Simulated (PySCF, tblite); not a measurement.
**CH19OSi9+, an adsorbate on a surface model as drawn (Si(100) dimer, H partner): infrared bands, NMR shifts, interaction energy and core binding energies**

Wanted: the infrared bands, NMR shifts, interaction energy and core binding energies for `C[Si]12[SiH2][SiH]3[SiH2][SiH]([SiH2][SiH]1[SiH2]3)[SiH2]2` with `[OH3+]`.

Computed with tblite 0.8.0 and PySCF 2.14.0; each step states its level. No surroundings beyond the atoms listed, unless a continuum is named. Atoms count from 0, parts from 1.

## 1. The system as given

30 atoms, charge 1, multiplicity 1; geometry: rigid parts in contact. Parts: 1 = atoms 0–25, `C[Si]12[SiH2][SiH]3[SiH2][SiH]([SiH2][SiH]1[SiH2]3)[SiH2]2`, charge 0; 2 = atoms 26–29, `[OH3+]`, charge 1.

## 2. Bringing the parts together with GFN2-xTB

The job: settings as JSON, then the geometry in Å.

```
{"job": {"kind": "dock", "xc": "GFN2-xTB", "basis": "xTB"}, "charge": 1, "multiplicity": 1, "parts": [{"atoms": "0-25", "charge": 0, "multiplicity": 1}, {"atoms": "26-29", "charge": 1, "multiplicity": 1}]}
Si    -1.528963    -0.351782    -0.046864
C     -3.381120    -0.495538    -0.496284
Si    -0.377956    -2.410034    -0.085456
Si     1.802286    -1.652853    -0.490291
Si     1.446474    -0.271715    -2.350271
Si    -0.307954     1.072632    -1.567786
Si     0.705695     2.676320    -0.188939
Si     1.021950     1.429051     1.770017
Si    -1.132889     0.563599     2.090037
Si     2.498829    -0.336603     1.321908
H     -3.511516    -0.875695    -1.505461
H     -3.876560     0.469610    -0.442143
H     -3.900267    -1.169347     0.179677
H     -0.852128    -3.363070    -1.096201
H     -0.518406    -3.152734     1.173451
H      2.754392    -2.743959    -0.755303
H      1.128846    -1.024559    -3.568404
H      2.618717     0.522877    -2.735231
H     -1.138386     1.647927    -2.638261
H      1.948626     3.193514    -0.773461
H     -0.098852     3.884055     0.024596
H      1.493307     2.242517     2.903020
H     -1.212748    -0.443487     3.155704
H     -2.098964     1.584081     2.514912
H      2.662569    -1.172986     2.518509
H      3.855017     0.178178     1.088528
O     -2.854501     2.726215    -0.550173
H     -3.316838     3.015468     0.268451
H     -2.096413     2.130825    -0.354255
H     -2.589338     3.488177    -1.112970
```

Level: GFN2-xTB search for minima from random contacts, gas phase.

Launch:

```bash
OMP_NUM_THREADS=1 python cluster_run.py task.json out
```

The driver reads the jobs from task.json and runs them one after another.

The program printed:

```text
step      E/eV     max force
  0    -838.49747    1.467
  1    -838.55311    0.513
  2    -838.58099    0.340
  3    -838.60150    0.348
  4    -838.61684    0.352
  5    -838.62930    0.306
  6    -838.63820    0.241
  7    -838.64691    0.222
  8    -838.65539    0.267
  9    -838.66630    0.355
 10    -838.68151    0.403
 11    -838.69816    0.383
 12    -838.72598    0.529
 13    -838.79108    1.477
 14    -838.73058    0.710
 15    -838.70292    0.678
 16    -838.74308    0.758
 17    -838.69908    0.723
 18    -838.68788    1.058
 19    -838.68027    1.155
 20    -838.67496    1.088
 21    -838.67379    1.202
 22    -838.67194    1.143
 23    -838.67256    1.194
 24    -838.67185    1.179
 25    -838.67352    1.201
 26    -838.67480    1.203
 27    -838.68089    1.160
 28    -838.69088    0.992
 29    -838.70397    0.656
 30    -838.71871    0.382
 31    -838.75268    0.355
 32    -838.86017    1.288
 33    -838.75066    0.300
 34    -838.71991    0.613
 35    -838.79944    0.765
 36    -838.72095    0.585
 37    -838.40928    4.938
 38    -838.71820    0.672
 39    -838.73682    0.415
 40    -838.77050    0.353
 41    -838.87994    1.368
 42    -838.77353    0.370
 43    -838.74454    0.407
 44    -838.81712    0.834
 45    -838.74414    0.396
 46    -838.54517    3.299
 47    -838.74308    0.411
 48    -838.75685    0.308
 49    -838.82685    0.894
 50    -838.75337    0.329
 51    -838.64433    1.933
 52    -838.76062    0.307
 53    -838.77883    0.385
 54    -838.70147    1.046
 55    -838.77992    0.392
 56    -838.89036    1.358
 57    -838.77465    0.349
 58    -838.74634    0.422
 59    -838.82349    0.823
 60    -838.74607    0.433
 61    -838.53293    3.485
 62    -838.74544    0.454
 63    -838.75950    0.331
 64    -838.83092    0.861
 65    -838.75322    0.376
 66    -838.58940    2.696
 67    -838.75352    0.382
 68    -838.76871    0.319
 69    -838.86631    1.147
 70    -838.76894    0.319
 71    -838.73180    0.667
 72    -838.80185    0.567
 73    -838.97202    1.798
 74    -838.80220    0.597
 75    -838.76648    0.337
 76    -838.67248    1.524
 77    -838.75598    0.293
 78    -838.74458    0.289
 79    -838.78551    0.526
 80    -838.85577    1.743
 81    -838.78215    0.743
 82    -838.76351    0.480
 83    -838.80881    1.069
 84    -838.76229    0.485
 85    -838.64510    2.137
 86    -838.76312    0.415
 87    -838.77517    0.370
 88    -838.85637    1.160
 89    -838.77526    0.355
 90    -838.75056    0.522
 91    -838.80726    0.634
 92    -838.75023    0.526
 93    -838.56463    3.227
 94    -838.75039    0.540
 95    -838.76530    0.370
 96    -838.80444    0.575
 97    -838.74638    0.597
 98    -838.80322    0.566
 99    -838.93790    1.666
100    -838.80258    0.557
101    -838.77476    0.332
102    -838.69468    1.411
103    -838.77700    0.331
104    -838.79534    0.472
105    -838.74240    0.672
106    -838.79332    0.450
107    -838.87583    1.348
108    -838.79290    0.443
109    -838.77310    0.372
110    -838.68786    1.444
111    -838.77339    0.358
112    -838.78860    0.387
113    -838.84731    1.145
114    -838.78863    0.386
115    -838.76559    0.482
116    -838.80239    0.589
117    -838.86624    1.470
118    -838.80093    0.571
119    -838.78563    0.370
120    -838.73419    0.892
121    -838.78515    0.335
122    -838.79355    0.474
123    -838.79780    0.945
124    -838.79320    0.460
125    -838.78336    0.508
126    -838.84574    1.290
127    -838.81290    0.767
128    -838.81711    0.971
129    -838.79900    0.501
130    -838.81706    0.971
131    -838.85266    1.616
132    -838.81535    0.988
133    -838.78698    0.764
134    -838.75044    0.535
135    -838.78593    0.716
136    -838.81419    0.930
137    -838.83678    1.667
138    -838.85442    2.755
139    -838.89078    3.626
140    -838.87442    4.407
141    -838.87818    3.661
142    -838.87212    3.845
143    -838.89659    3.428
144    -838.92999    3.308
145    -839.17320    3.473
146    -839.01904    3.180
147    -839.19108    3.461
148    -838.86083    4.180
149    -839.30984    3.637
150    -839.64730    3.522
151    -839.89788    3.811
152    -840.07129    4.467
153    -840.23930    4.316
154    -840.43899    3.183
155    -840.45860    3.347
156    -840.46215    3.682
157    -840.45638    3.650
158    -840.49538    3.640
159    -840.52205    3.539
160    -840.58591    3.172
161    -840.64430    2.852
162    -840.70539    2.698
163    -840.75456    2.726
164    -840.81760    2.704
165    -840.89427    2.495
166    -840.95040    2.143
167    -840.99612    1.864
168    -841.04388    1.712
169    -841.10720    1.644
170    -841.20098    1.582
171    -841.27579    1.469
172    -841.32591    1.367
173    -841.36444    1.294
174    -841.40936    1.121
175    -841.45993    0.920
176    -841.50339    0.581
177    -841.53240    0.620
178    -841.55075    0.374
179    -841.56833    0.448
180    -841.58816    0.427
181    -841.60615    0.468
182    -841.62564    0.454
183    -841.64925    0.433
184    -841.67299    0.430
185    -841.69098    0.446
186    -841.70452    0.451
187    -841.71577    0.450
188    -841.72601    0.449
189    -841.73667    0.445
190    -841.69724    1.145
191    -841.75835    0.351
192    -841.76669    0.433
193    -841.78684    0.476
194    -841.81155    0.418
195    -841.82242    0.339
196    -841.83171    0.187
197    -841.84130    0.154
198    -841.84927    0.156
199    -841.85800    0.227
200    -841.86737    0.240
201    -841.86737    0.240
202    -841.90978    0.198
203    -841.93914    0.186
204    -841.97177    0.189
205    -841.99793    0.281
206    -842.02262    0.334
207    -842.04618    0.379
208    -842.06218    0.576
209    -842.08312    0.395
210    -842.09922    0.407
211    -842.11642    0.469
212    -842.13409    0.427
213    -842.15024    0.550
214    -842.16751    0.391
215    -842.18638    0.302
216    -842.19575    0.471
217    -842.19748    0.593
218    -842.21159    0.293
219    -842.22146    0.235
220    -842.21639    0.328
221    -842.21870    0.324
222    -842.19876    0.555
223    -842.22202    0.297
224    -842.22781    0.345
225    -842.22792    0.412
226    -842.23189    0.204
227    -842.22732    0.424
228    -842.23760    0.108
229    -842.23779    0.144
230    -842.23997    0.080
231    -842.24086    0.077
232    -842.24268    0.071
233    -842.24435    0.128
234    -842.24502    0.072
235    -842.24571    0.052
236    -842.24687    0.071
237    -842.24836    0.329
238    -842.24912    0.155
239    -842.25136    0.092
240    -842.25122    0.227
241    -842.25437    0.250
242    -842.25436    0.197
243    -842.25643    0.089
244    -842.25603    0.378
245    -842.25815    0.124
246    -842.25880    0.036
247    -842.25992    0.089
248    -842.25974    0.310
249    -842.26115    0.076
250    -842.26100    0.095
251    -842.26232    0.086
252    -842.26236    0.142
253    -842.26334    0.088
254    -842.26405    0.085
255    -842.26505    0.078
256    -842.26582    0.117
257    -842.26417    0.347
258    -842.26622    0.215
259    -842.26604    0.209
260    -842.26720    0.060
261    -842.26746    0.062
262    -842.26796    0.062
263    -842.26867    0.115
264    -842.26929    0.101
265    -842.27007    0.090
266    -842.27084    0.056
267    -842.27149    0.116
268    -842.27209    0.061
269    -842.27270    0.069
270    -842.27335    0.035
271    -842.27353    0.092
272    -842.27390    0.080
273    -842.27388    0.065
274    -842.27460    0.032
275    -842.27474    0.044
276    -842.27500    0.025
277    -842.27528    0.023
278    -842.27544    0.030
279    -842.27558    0.017
280    -842.27572    0.018
281    -842.27572    0.034
282    -842.27572    0.034
283    -842.27608    0.006

distinct minima (kcal/mol above the one taken): 0.00 42.43 42.75 44.92
binding energy -106.499 kcal/mol
```

It took 2 min on 1 thread of Intel Xeon Platinum 8488C, shared host.

Relaxation path: (the energy doesn't fall at every step)

```tsv
step	energy from step 0 (eV)	largest force (eV/Å)
0	0.0000	1.4666
11	-0.2007	0.3835
22	-0.1745	1.1437
33	-0.2532	0.3005
44	-0.3197	0.8345
55	-0.2824	0.3925
66	-0.0919	2.6952
77	-0.2585	0.2927
88	-0.3589	1.1602
99	-0.4404	1.6655
110	-0.1904	1.4443
121	-0.2877	0.3351
132	-0.3179	0.9881
143	-0.3991	3.4284
154	-1.9415	3.1823
165	-2.3968	2.4948
176	-3.0059	0.5807
187	-3.2183	0.4496
198	-3.3518	0.1560
209	-3.5856	0.3942
220	-3.7189	0.3272
231	-3.7434	0.0777
242	-3.7569	0.1969
253	-3.7659	0.0884
264	-3.7718	0.1013
275	-3.7773	0.0436
283	-3.7786	0.0062
```

Close pairs (by a distance rule), those that changed most:

```tsv
bond	before (Å)	after (Å)	change (Å)
Si0–Si5	2.415	4.932	+2.517
O26–H28	0.984	2.591	+1.607
Si5–H28	2.406	1.522	-0.884
O26–H27	0.984	0.962	-0.021
Si2–Si3	2.343	2.362	+0.019
Si0–Si2	2.359	2.377	+0.018
Si4–Si5	2.345	2.327	-0.017
Si7–Si8	2.344	2.360	+0.016
```

Bonds of the start that broke: Si0–Si5, O26–H28.

Bonds that formed: Si5–H28.

Contacts between the parts in the structure taken on (a selection, picked against the atoms' radii; other short pairs can be missing):

```tsv
atoms	distance (Å)	kind (by distance and angle)	angle (°)
Si5···H28	1.52	bonding distance	–
Si0···O26	2.21	inside the van der Waals sum	–
```

Minima and a leading contact of each: 0.00 kcal/mol, Si5···H28 1.52 Å (bond); 42.43 kcal/mol, H19···H29 0.79 Å (bond); 42.75 kcal/mol, H13···H29 0.78 Å (bond); 44.92 kcal/mol, H21···H29 0.78 Å (bond).

## 3. Harmonic vibrations: GFN2-xTB

The job: settings as JSON, then the geometry in Å.

```
{"job": {"kind": "ir", "xc": "GFN2-xTB", "basis": "xTB"}, "charge": 1, "multiplicity": 1, "parts": [{"atoms": "0-25", "charge": 0, "multiplicity": 1}, {"atoms": "26-29", "charge": 1, "multiplicity": 1}]}
Si    -2.060150    -0.401282     0.974700
C     -3.889992    -0.626904     1.470094
Si    -1.382057    -1.625716    -0.946290
Si     0.925560    -1.425607    -1.407548
Si     1.350832     0.275441    -2.976383
Si     0.707126     2.319809    -2.069527
Si     1.511783     2.841635     0.055351
Si     1.448729     1.042737     1.575364
Si    -0.677624     0.709137     2.543577
Si     2.104703    -1.000575     0.590778
H     -4.539923    -0.793429     0.611677
H     -4.273590     0.230731     2.021171
H     -3.995489    -1.493458     2.119031
H     -2.237317    -1.115080    -2.036408
H     -1.874675    -2.988209    -0.705182
H      1.292206    -2.744438    -1.952073
H      0.687125    -0.002567    -4.253247
H      2.787218     0.319188    -3.267652
H      0.727338     3.448722    -2.996960
H      2.895074     3.307627    -0.075924
H      0.767715     3.968290     0.635200
H      2.333354     1.351813     2.712473
H     -0.676379    -0.182880     3.713309
H     -1.399170     1.911155     2.986225
H      1.882220    -2.095808     1.544734
H      3.543371    -1.006090     0.318573
O     -2.548958     1.491801    -0.057226
H     -3.476146     1.679581    -0.233539
H     -0.787312     2.139051    -1.843713
H     -2.005793     1.816065    -0.801722
```

Level: GFN2-xTB harmonic vibrations, gas phase.

The program printed:

```text
mode    cm-1     km/mol
  1      19.6      0.32
  2      42.7      0.33
  3      67.5      0.49
  4      70.4      1.16
  5      79.7      1.24
  6      87.7      1.39
  7      89.7      3.66
  8      93.0      1.42
  9     107.5      4.42
 10     109.7      1.32
 11     126.6      1.80
 12     130.2      5.92
 13     135.6      2.24
 14     147.6      0.58
 15     182.4      2.25
 16     200.4      7.76
 17     230.1     52.45
 18     269.9     41.54
 19     278.8      0.73
 20     287.0     14.61
 21     300.0      0.61
 22     301.6      2.00
 23     308.3      9.42
 24     311.5      1.35
 25     314.8     26.90
 26     329.9     20.05
 27     357.5     11.89
 28     367.2     23.72
 29     393.8      0.50
 30     416.3     12.60
 31     421.9      1.54
 32     429.1      1.68
 33     440.1      1.48
 34     442.5      0.59
 35     451.5      4.97
 36     467.0     18.96
 37     480.3      4.46
 38     494.6     13.08
 39     508.0     15.44
 40     513.3      3.07
 41     517.0      3.11
 42     522.3      2.77
 43     530.5     19.69
 44     534.8      8.43
 45     547.3     37.36
 46     557.3    104.23
 47     573.4     66.77
 48     583.7     45.56
 49     600.4    811.98
 50     630.6    588.08
 51     633.9    450.26
 52     683.3    278.62
 53     717.5     28.58
 54     779.1     18.11
 55     791.0     38.90
 56     796.3    179.13
 57     797.4    243.39
 58     800.6    358.23
 59     800.8    559.47
 60     818.2     40.23
 61     858.4    220.05
 62    1353.2     25.25
 63    1428.0    111.28
 64    1446.5      7.43
 65    1453.4      3.18
 66    1714.1    601.33
 67    2117.3    135.63
 68    2127.5    252.10
 69    2131.1    323.50
 70    2167.8      8.89
 71    2173.3     33.23
 72    2178.3    263.45
 73    2182.3    356.64
 74    2193.1    390.79
 75    2207.5     53.07
 76    2210.1    235.58
 77    2215.0     93.41
 78    2226.6    641.14
 79    2246.5    322.82
 80    3002.8      9.98
 81    3008.7      6.13
 82    3033.4      7.49
 83    3194.4    283.73
 84    3564.5     82.97
```

It took 18 s on 1 thread of Intel Xeon Platinum 8488C, shared host; peak memory 0.19 GiB.

The strongest bands and the atoms that carry them:

```tsv
cm⁻¹	km/mol	atoms
600	812.0	H13 14 %, H22 13 %, H14 11 %, H17 10 %
631	588.1	H17 16 %, H13 15 %, H14 14 %, H24 13 %
634	450.3	H19 22 %, H20 19 %, H22 13 %
801	559.5	H19 23 %, H20 22 %, H17 13 %, H16 11 %
1714	601.3	H28 97 %
2227	641.1	H25 68 %, H19 15 %
```

Strongest bands of the parts alone (cm⁻¹, km/mol): part 1: 624 (600), 832 (783), 2184 (864); part 2: 956 (688), 3258 (370), 3258 (370).

On forming the cluster at 298.15 K and 1 atm (harmonic, kcal/mol): zero-point energy -1.38, all enthalpy terms beyond the electronic energy -1.16, −TΔS +8.23.

[end of part 1 of 3]
